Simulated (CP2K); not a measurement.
## Ti2O under changes of volume

One of the cells (11.596 Å³/atom); the others are scaled copies at fixed shape and fractional positions:

```
Ti O
1.0
     2.91940    0.00000    0.00000
    -1.45970    2.52827    0.00000
     0.00000    0.00000    4.71300
Ti O
2 1
Direct
  0.33333 0.66667 0.72126
  0.66667 0.33333 0.27874
  0.00000 0.00000 0.00000
```

* Program: CP2K 2026.2
* Functional: PBEsol
* Potentials or basis: POTENTIAL_UZH Ti GTH-PBE-q12, O GTH-PBE-q6; TZVP-MOLOPT-PBE-GTH basis
* Density cutoff: 8163 eV
* k mesh: 10 × 10 × 6
* Occupations: fermi-dirac, width 0.05 eV
* Spin: no spin polarisation

```tsv
volume (Å³/atom)	energy over the lowest point (meV/atom)	pressure (GPa)	largest force (eV/Å)
10.900	62.87	21.5	1.306
11.132	36.03	15.7	1.300
11.364	17.11	10.5	1.290
11.596	5.33	5.8	1.275
11.828	0.00	1.6	1.259
12.059	0.50	-2.2	1.239
12.291	?	?	?
```

Task: What does the run at 12.291 Å³/atom give?

Result: Energy over the lowest point 6.26 meV/atom; pressure -5.7 GPa; largest force 1.218 eV/Å.

Worked out: A Birch-Murnaghan fit of order 3 (a polynomial in V^(-2/3)) to the other rows has its minimum at 11.92 Å³/atom with B0 = V·E''(V) = 199 GPa and B' = 4.2 at fixed shape and positions, which overstates the stiffness. It gives 6.26 meV/atom at 12.291 Å³/atom, against the run's 6.26, and -dE/dV = -5.7 GPa, against -5.7.

Energies are extrapolated to zero smearing.

Caveats: the potentials were made for another functional, which shifts forces and pressure; the basis of atomic orbitals isn't converged, which shifts pressures, moduli and gaps.

Timing: 7 timed runs behind this (PBEsol single point; inputs of 3 atoms) took 2.3 to 3.4 min of wall time each (median 2.6 min), on one thread of Arm Neoverse V1. Launch command: `OMP_NUM_THREADS=1 cp2k.psmp -i ti2o_eos.inp -o ti2o_eos.out`. The hosts were shared with other jobs.
